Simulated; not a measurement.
# Sr2MgN: the cost of one run

Program: an electronic-structure code. Level of theory: DFT PBE, scalar-relativistic, plane waves, PAW. These are calculated values, not measurements.

15 further runs of the same task are left out: 2 that didn't finish, 13 set aside as unsound or not needed.

## Step 1: The starting structure

The structure is triclinic, space group P1 (No. 1). Conventional cell: a = 5.954 Å, b = 7.831 Å, c = 20.853 Å, α = 90.00°, β = 90.00°, γ = 112.34°. Around Sr (site symmetry 1) lie 3 Mg at 3.41 to 3.62 Å and 1 N at 3.74 Å. Around Sr (site symmetry 1) lie 3 Mg at 3.41 to 3.62 Å. Mg (site symmetry 1) has 6 Sr at 3.54 to 3.62 Å and 2 Mg at 4.03 Å as nearest neighbours. Around Sr (site symmetry 1) lie 2 N at 2.13 to 2.44 Å. Around Sr (site symmetry 1) lie 1 N at 2.52 Å. Mg (site symmetry 1) has 1 N at 2.07 Å as nearest neighbours. N (site symmetry 1) is surrounded by 1 N at 1.53 Å and 1 Mg at 2.07 Å. N (site symmetry 1) is surrounded by 1 N at 1.53 Å and 1 Sr at 2.13 Å.

As a file:

```
CELL_PARAMETERS angstrom
5.95359 0.00000 0.00000
-2.97680 7.24355 0.00000
0.00000 0.00000 20.85257
ATOMIC_POSITIONS crystal
Sr 0.64254 0.28504 0.19182
Sr 0.35751 0.71496 0.19182
Mg 0.00003 0.00000 0.19182
Sr 0.14516 0.29031 0.32862
Sr 0.85489 0.70969 0.32862
Mg 0.50003 0.00000 0.32214
N 0.50003 0.23559 0.36698
N 0.50003 0.43108 0.36698
```

This is the geometry of the first run shown, built on a cell relaxed beforehand with the same method.

## Step 2: The scan

Atoms count from 1 in the order of the input.

N2 lies flat over one site of a rigid substrate while its bond length and height are varied.

The axes are (1) distance N7-N8: 8 values from 1.000 to 3.000 Å; (2) height of the N2 axis above the plane of Sr4: 8 values from 0.80 to 3.60 Å.

Nothing else is relaxed. Points are written as (first, second).

## Step 3: The run at (1.531 Å, 0.80 Å)

A dipole layer in the vacuum cancels the field that periodic copies would set up if the slab's two faces differ.

Contents of input.yaml:

```yaml
crystal:
  lattice:
    - [5.9535918788, 0.0, 0.0]
    - [-2.9767959394, 7.2435475749, 0.0]
    - [0.0, 0.0, 20.8525683025]
  atoms:
    - { symbol: Sr, position: [0.6425444571, 0.2850374122, 0.191822894] }
    - { symbol: Sr, position: [0.3575070448, 0.7149625878, 0.191822894] }
    - { symbol: Mg, position: [2.57509e-05, 0.0, 0.191822894] }
    - { symbol: Sr, position: [0.145157131, 0.2903139551, 0.3286198709] }
    - { symbol: Sr, position: [0.8548943709, 0.7096860449, 0.3286198709] }
    - { symbol: Mg, position: [0.500025751, 0.0, 0.3221405188] }
    - { symbol: "N", position: [0.500025751, 0.2355853815, 0.3669844497] }
    - { symbol: "N", position: [0.500025751, 0.4310812852, 0.3669844497] }
basis:
  ecutwfc: 420
kpoints:
  mp_grid: { grid: [5, 4, 1] }
hamiltonian:
  xc: pbe
scf:
  occupations: { method: gaussian, width: 0.1 }
output:
  forces: true
  eigenvalues: true
efield:
  axis: 3
  dipole_correction: true
  ramp_width: 0.04
```

Launch:

```
$ dft run input.yaml --threads 1 --pin off --max-ram 3072MiB --backend cpu --events-out ev --progress --plain --runs-dir out
```

What time and memory should one allow on 1 thread of Intel Xeon 6975P-C (Granite Rapids), shared host?

About 22 s, with a peak of 0.92 GiB.
